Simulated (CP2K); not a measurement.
# GFN2-xTB run of SiCl3 (SMILES Cl[Si](Cl)Cl), part 2 of 2

CP2K 2026.2.

## 3. The singlet cation at the same level

run.inp reads:

```
&GLOBAL
   PROJECT_NAME run
   RUN_TYPE ENERGY
   PRINT_LEVEL MEDIUM
&END GLOBAL

&FORCE_EVAL
   METHOD QS
   &DFT
      CHARGE 1
      &QS
         METHOD XTB
         EPS_DEFAULT 1.0E-10
         &XTB
            GFN_TYPE TBLITE
            &TBLITE
               METHOD GFN2
            &END TBLITE
            CHECK_ATOMIC_CHARGES F
         &END XTB
      &END QS
      # cluster boundary conditions
      &POISSON
         PERIODIC NONE
         POISSON_SOLVER ANALYTIC
      &END POISSON
      # SCF settings
      &SCF
         SCF_GUESS ATOMIC
         EPS_SCF 1.0E-06
         MAX_SCF 150
         ADDED_MOS 2
         &DIAGONALIZATION
            ALGORITHM STANDARD
         &END DIAGONALIZATION
         &MIXING
            METHOD DIRECT_P_MIXING
            ALPHA 0.4
         &END MIXING
         &SMEAR ON
            METHOD FERMI_DIRAC
            ELECTRONIC_TEMPERATURE [K] 300
         &END SMEAR
      &END SCF
      # extra output
      &PRINT
         &MOMENTS
            PERIODIC F
            REFERENCE COM
            MAX_MOMENT 1
         &END MOMENTS
         &MO ON
            ENERGIES T
            OCCUPATION_NUMBERS T
            NDIGITS 6
            &EACH
               QS_SCF 0
            &END EACH
            ADD_LAST NUMERIC
         &END MO
         &HIRSHFELD OFF
         &END HIRSHFELD
      &END PRINT
   &END DFT
   # structure
   &SUBSYS
      &CELL
         ABC 11.2 10 10.6
         PERIODIC NONE
      &END CELL
      &COORD
         Cl     3.990250     4.307350     6.594900
         Si     5.631150     5.288350     5.875400
         Cl     7.209750     3.995150     5.783800
         Cl     5.229050     6.004850     4.005100
      &END COORD
   &END SUBSYS
&END FORCE_EVAL
```

On the command line:

```console
OMP_NUM_THREADS=1 cp2k.psmp -i run.inp > run.out 2>&1
```

The log of the run:

```text
CP2K| version string:                                       CP2K version 2026.2
 CP2K| Input file name                                                   run.inp

 GLOBAL| Basis set file name                                           BASIS_SET
 GLOBAL| Potential file name                                           POTENTIAL
 GLOBAL| Coordinate file name                                      __STD_INPUT__
 GLOBAL| Method name                                                        CP2K
 GLOBAL| Project name                                                        run
 GLOBAL| Run type                                                         ENERGY
 GLOBAL| FFT library                                                       FFTW3
 GLOBAL| Diagonalization library                                       ScaLAPACK
 GLOBAL| Global print level                                               MEDIUM
 GLOBAL| Total number of message passing processes                             1
 GLOBAL| Number of threads for this process                                    1
 GLOBAL| CPU model name                                                  UNKNOWN

 CELL| Volume [angstrom^3]:                                          1187.200000
 CELL| Vector a [angstrom]:      11.200     0.000     0.000   |a| =    11.200000
 CELL| Vector b [angstrom]:       0.000    10.000     0.000   |b| =    10.000000
 CELL| Vector c [angstrom]:       0.000     0.000    10.600   |c| =    10.600000
 CELL| Angle (b,c), alpha [degree]:                                    90.000000
 CELL| Angle (a,c), beta  [degree]:                                    90.000000
 CELL| Angle (a,b), gamma [degree]:                                    90.000000
 CELL| Numerically orthorhombic:                                             YES
 CELL| Periodicity                                                          NONE

 GENERATE|  Preliminary Number of Bonds generated:                             0
 GENERATE|  Achieved consistency in connectivity generation.

                  #####   #####        #     #   #     #       #
                 #     # #     #      #    ##### #     #   # #####  ####
                 #     # #           #       #   ###   #       #   #    #
                 #     #  #####     #        #   #  #  #   #   #   ######
                 #   # #       #   #         #   #   # #   #   #   #
                 #    #  #     #  #          #   #  #  # # #   #    #   #
                  #### #  #####  #           #   ###   ##  #   #     ###

                                   GFN2-xTB
                                 Version 0.0

 xTB| Parameter file                                             xTB1_parameters
 xTB| Basis expansion STO-NG                                                   6
 xTB| Basis expansion STO-NG for Hydrogen                                      4
 xTB| Repulsive pair potential accuracy                               0.1000E-09
 xTB| Repulsive enhancement factor                                      0.000000
 xTB| Halogen interaction potential                                            T
 xTB| Halogen interaction potential cutoff radius                         20.000
 xTB| Nonbonded interactions                                                   F
 xTB| vdW potential type:                                              DFTD3(BJ)
 xTB| D3 Dispersion: Parameter                                         dftd3.dat
 xTB| Huckel constants ks kp kd                        1.850     2.250     2.000
 xTB| Huckel constants ksp k2sh                                  2.080     2.850
 xTB| Mataga-Nishimoto exponent                                            2.000
 xTB| Repulsion potential exponent                                         1.500
 xTB| Coordination number scaling kcn(s) kcn(p) kc     0.006    -0.003    -0.005
 xTB| Electronegativity scaling                                           -0.007
 xTB| Halogen potential scaling kxr kx2                          1.300     0.440
 xTB| SCC mixer:                                                       AUTO
 xTB| tblite accuracy:                                                 1.000E+00
 xTB| tblite SCC mixer damping:                                            0.400
 xTB| tblite SCC mixer iterations:                                           250
 xTB| tblite SCC mixer memory:                                               250
 xTB| tblite SCC mixer solver:                                         GVD
 xTB| tblite SCC mixer omega0:                                         1.000E-02
 xTB| tblite SCC mixer min weight:                                     1.000E+00
 xTB| tblite SCC mixer max weight:                                     1.000E+05
 xTB| tblite SCC mixer weight factor:                                  1.000E-02

 ATOMIC KIND INFORMATION

  1. Atomic kind: Cl                                    Number of atoms:       3

     Orbital Basis Set                                                 Cl_STO-4G

       Number of orbital shell sets:                                           3
       Number of orbital shells:                                               3
       Number of primitive Cartesian functions:                               11
       Number of Cartesian basis functions:                                   10
       Number of spherical basis functions:                                    9
       Norm type:                                                              3

     AE Potential information for                                       Chlorine
       Gaussian exponent of the core charge distribution:               2.040608
       Electronic configuration (s p d ...):                       2   5   0   0

  2. Atomic kind: Si                                    Number of atoms:       1

     Orbital Basis Set                                                 Si_STO-4G

       Number of orbital shell sets:                                           3
       Number of orbital shells:                                               3
       Number of primitive Cartesian functions:                               11
       Number of Cartesian basis functions:                                   10
       Number of spherical basis functions:                                    9
       Norm type:                                                              3

     AE Potential information for                                        Silicon
       Gaussian exponent of the core charge distribution:               1.623245
       Electronic configuration (s p d ...):                       2   2   0   0

 MOLECULE KIND INFORMATION

 All atoms are their own molecule, skipping detailed information

 TOTAL NUMBERS AND MAXIMUM NUMBERS

  Total number of            - Atomic kinds:                                   2
                             - Atoms:                                          4
                             - Shell sets:                                    12
                             - Shells:                                        12
                             - Primitive Cartesian functions:                 44
                             - Cartesian basis functions:                     40
                             - Spherical basis functions:                     36

  Maximum angular momentum of the orbital basis functions:                     2

 MODULE QUICKSTEP: ATOMIC COORDINATES IN ANGSTROM

   Atom Kind Element         X             Y             Z       Z(eff)     Mass
      1    1 Cl   17      3.990250      4.307350      6.594900   7.0000  35.4530
      2    2 Si   14      5.631150      5.288350      5.875400   4.0000  28.0855
      3    1 Cl   17      7.209750      3.995150      5.783800   7.0000  35.4530
      4    1 Cl   17      5.229050      6.004850      4.005100   7.0000  35.4530

 SCF PARAMETERS         Density guess:                                    ATOMIC
                        --------------------------------------------------------
                        max_scf:                                             150
                        max_scf_history:                                       0
                        max_diis:                                              4
                        --------------------------------------------------------
                        eps_scf:                                        1.00E-06
                        eps_scf_history:                                0.00E+00
                        eps_diis:                                       1.00E-01
                        eps_eigval:                                     1.00E-05
                        --------------------------------------------------------
                        level_shift [a.u.]:                             0.000000
                        added MOs                                        24    0
                        --------------------------------------------------------
                        Mixing method:                           DIRECT_P_MIXING
                        --------------------------------------------------------
                        Smear method:                                FERMI_DIRAC
                        Electronic temperature [K]:                        300.0
                        Electronic temperature [a.u.]:                  9.50E-04
                        Accuracy threshold:                             1.00E-10
                        --------------------------------------------------------
                        No outer SCF

 PW_GRID| Information for grid number                                          1
 PW_GRID| Cutoff [a.u.]                                                      1.0
 PW_GRID| spherical cutoff:                                                   NO
 PW_GRID|   Bounds   1             -4       4                Points:           9
 PW_GRID|   Bounds   2             -4       4                Points:           9
 PW_GRID|   Bounds   3             -4       4                Points:           9
 PW_GRID| Volume element (a.u.^3)   10.99         Volume (a.u.^3)      8011.6228
 PW_GRID| Grid span                                                    FULLSPACE

 POISSON| Solver                                                        ANALYTIC
 POISSON| Periodicity                                                       NONE

 Extrapolation method: initial_guess

 Number of electrons:                                                         24
 Number of occupied orbitals:                                                 12
 Number of molecular orbitals:                                                36

 Number of orbital functions:                                                 36
 Number of independent orbital functions:                                     36

 SCF WAVEFUNCTION OPTIMIZATION

  Step     Update method      Time    Convergence         Total energy    Change
  ------------------------------------------------------------------------------
     1 TBLite/Diag 0.40E+00    0.0     1.76551799        -0.0930351758 -9.30E-02
     2 TBLite/Diag 0.40E+00    0.0     1.89133518       -11.0906497615 -1.10E+01
     3 TBLite/Diag 0.40E+00    0.0     0.34197720       -13.1684154562 -2.08E+00
     4 TBLite/Diag 0.40E+00    0.0     0.60441425       -14.6969406466 -1.53E+00
     5 TBLite/Diag 0.40E+00    0.0     0.22659341       -14.3199401879  3.77E-01
     6 TBLite/Diag 0.40E+00    0.0     0.11570292       -14.5806856839 -2.61E-01
     7 TBLite/Diag 0.40E+00    0.0     0.01435644       -14.5604855332  2.02E-02
     8 TBLite/Diag 0.40E+00    0.0     0.25077849       -14.9081924569 -3.48E-01
     9 TBLite/Diag 0.40E+00    0.0     0.03092043       -14.9347400614 -2.65E-02
    10 TBLite/Diag 0.40E+00    0.0     0.20080555       -14.9784567358 -4.37E-02
    11 TBLite/Diag 0.40E+00    0.0     0.04621302       -14.9960241071 -1.76E-02
    12 TBLite/Diag 0.40E+00    0.0     0.01620893       -14.9973643816 -1.34E-03
    13 TBLite/Diag 0.40E+00    0.0     0.00217597       -14.9974034066 -3.90E-05
    14 TBLite/Diag 0.40E+00    0.0     0.00637343       -14.9972354098  1.68E-04
    15 TBLite/Diag 0.40E+00    0.0     0.00387206       -14.9973818589 -1.46E-04
    16 TBLite/Diag 0.40E+00    0.0     0.00179628       -14.9974072109 -2.54E-05
    17 TBLite/Diag 0.40E+00    0.0     0.00047692       -14.9974087152 -1.50E-06
    18 TBLite/Diag 0.40E+00    0.0     0.00022090       -14.9974087932 -7.80E-08
    19 TBLite/Diag 0.40E+00    0.0     0.00010701       -14.9974088064 -1.32E-08
    20 TBLite/Diag 0.40E+00    0.0     0.00011237       -14.9974087957  1.07E-08
    21 TBLite/Diag 0.40E+00    0.0     0.00002915       -14.9974088078 -1.21E-08
    22 TBLite/Diag 0.40E+00    0.0     0.00001381       -14.9974088101 -2.23E-09
    23 TBLite/Diag 0.40E+00    0.0     0.00001316       -14.9974088106 -5.86E-10
    24 TBLite/Diag 0.40E+00    0.0     0.00000146       -14.9974088106  8.28E-12
    25 TBLite/Diag 0.40E+00    0.0     0.00000194       -14.9974088107 -2.61E-11
    26 TBLite/Diag 0.40E+00    0.0     0.00000076       -14.9974088107 -1.15E-12

  *** SCF run converged in    26 steps ***

  Core Hamiltonian energy:                                    -15.11636484736047
  Repulsive potential energy:                                   0.01677198439753
  Electrostatic energy:                                         0.10630474938954
  Self-consistent dispersion energy:                           -0.00412152483116
  Non-self consistent dispersion energy:                        0.00000082774928
  Correction for halogen bonding:                               0.00000000000000
  Electronic entropic energy:                                  -0.00000000000000
  Fermi energy:                                                -0.58848452567293

  Total energy:                                               -14.99740881065527
  Total energy (extrapolated to T->0):                        -14.99740881065527

 MULLIKEN POPULATION ANALYSIS

  # Atom   Element   Kind        Atomic population                    Net charge
       1     Cl         1                 6.864346                      0.135654
       3     Cl         1                 6.864317                      0.135683
       4     Cl         1                 6.864322                      0.135678
       2     Si         2                 3.407016                      0.592984
 # Total charge                          24.000000                      1.000000

 TB_DIPOLE| Dipole type                                             non-periodic
 TB_DIPOLE| Ref. Point [Bohr]      10.40991124       9.21729923      10.48378344
 TB_DIPOLE| Moment [a.u.]           0.11244000       0.37687948       0.30053529
 TB_DIPOLE| Moment [Debye]          0.28579395       0.95793199       0.76388443
 TB_DIPOLE| Derivative [a.u.]       0.00000000       0.00000000       0.00000000

 MO| EIGENVALUES AND OCCUPATION NUMBERS
 MO|
 MO|  Index      Eigenvalue [a.u.]        Eigenvalue [eV]             Occupation
 MO|      1              -1.274914             -34.692180               2.000000
 MO|      2              -1.247827             -33.955109               2.000000
 MO|      3              -1.247824             -33.955013               2.000000
 MO|      4              -0.893339             -24.309002               2.000000
 MO|      5              -0.706251             -19.218077               2.000000
 MO|      6              -0.706238             -19.217710               2.000000
 MO|      7              -0.680223             -18.509815               2.000000
 MO|      8              -0.664980             -18.095037               2.000000
 MO|      9              -0.664972             -18.094802               2.000000
 MO|     10              -0.652376             -17.752056               2.000000
[... 22 lines of this table left out ...]
 MO|     33              -0.163434              -4.447252               0.000000
 MO|     34               0.082749               2.251712               0.000000
 MO|     35               0.456372              12.418524               0.000000
 MO|     36               0.456717              12.427889               0.000000
 MO| Sum:                                                              24.000000
 MO| E(Fermi):           -0.588485 a.u.        -16.013478 eV
 MO| Band gap:            0.092766 a.u.          2.524293 eV

 ENERGY| Total FORCE_EVAL ( QS ) energy [hartree]            -14.997408810655267

 MEMORY| Estimated peak process memory [MiB]                                 142

 -------------------------------------------------------------------------------
 ----                             MULTIGRID INFO                            ----
 -------------------------------------------------------------------------------
 total grid count     :           506              cutoff [a.u.]            1.00

 -------------------------------------------------------------------------------
 -                                                                             -
 -                                T I M I N G                                  -
 -                                                                             -
 -------------------------------------------------------------------------------
 SUBROUTINE                       CALLS  ASD         SELF TIME        TOTAL TIME
                                MAXIMUM       AVERAGE  MAXIMUM  AVERAGE  MAXIMUM
 CP2K                                 1  1.0    0.002    0.002    0.050    0.050
 qs_energies                          1  2.0    0.000    0.000    0.045    0.045
 scf_env_do_scf                       1  3.0    0.000    0.000    0.040    0.040
 scf_env_do_scf_inner_loop           26  4.0    0.003    0.003    0.040    0.040
 qs_scf_new_mos                      26  5.0    0.000    0.000    0.030    0.030
 calculate_dm_sparse                 27  6.0    0.000    0.000    0.017    0.017
 cp_dbcsr_plus_fm_fm_t               27  7.0    0.000    0.000    0.016    0.016
 dbcsr_multiply_generic              27  8.0    0.001    0.001    0.012    0.012
 eigensolver                         27  6.0    0.001    0.001    0.006    0.006
 make_m2s                            54  9.0    0.000    0.000    0.006    0.006
 copy_dbcsr_to_fm                    53  6.4    0.000    0.000    0.005    0.005
 cp_fm_syevd                         27  7.0    0.005    0.005    0.005    0.005
 qs_diis_b_step                      25  6.0    0.000    0.000    0.005    0.005
 dbcsr_complete_redistribute        107  8.2    0.002    0.002    0.005    0.005
 qs_ks_update_qs_env                 26  5.0    0.000    0.000    0.004    0.004
 -------------------------------------------------------------------------------

 -------------------------------------------------------------------------------
```

Run time: 0.24 s. Hardware: 1 thread of Arm Neoverse V1, shared host.

## 4. Outcome

What follows sums up all 2 parts.

At GFN2-xTB:

| quantity | value |
| --- | --- |
| doublet SiCl3: total energy | -15.45194 Eh |
| doublet SiCl3: dipole moment (from atomic charges alone) | 1.61 D |
| doublet SiCl3: HOMO energy (highest over α and β) | -9.66 eV |
| doublet SiCl3: LUMO energy (lowest over α and β) | -9.25 eV |
| doublet SiCl3: dispersion energy | -11.65 kJ/mol |
| singlet cation: total energy | -14.99741 Eh |
| singlet cation: HOMO energy | -17.64 eV |
| singlet cation: LUMO energy | -15.12 eV |
| singlet cation: HOMO–LUMO gap | 2.52 eV |
| singlet cation: dispersion energy | -10.82 kJ/mol |
| vertical ionisation energy (to the singlet cation) | 12.368 eV |

Removing an electron at fixed nuclei costs 12.37 eV (285 kcal/mol). Only the singlet of the ionised species was computed; a triplet could lie lower. xTB total energies overstate such differences by several eV unless an empirical shift is taken off; none is applied here. The dipole (doublet SiCl3) comes from point charges on the atoms alone, without atomic dipoles, so it is partial.
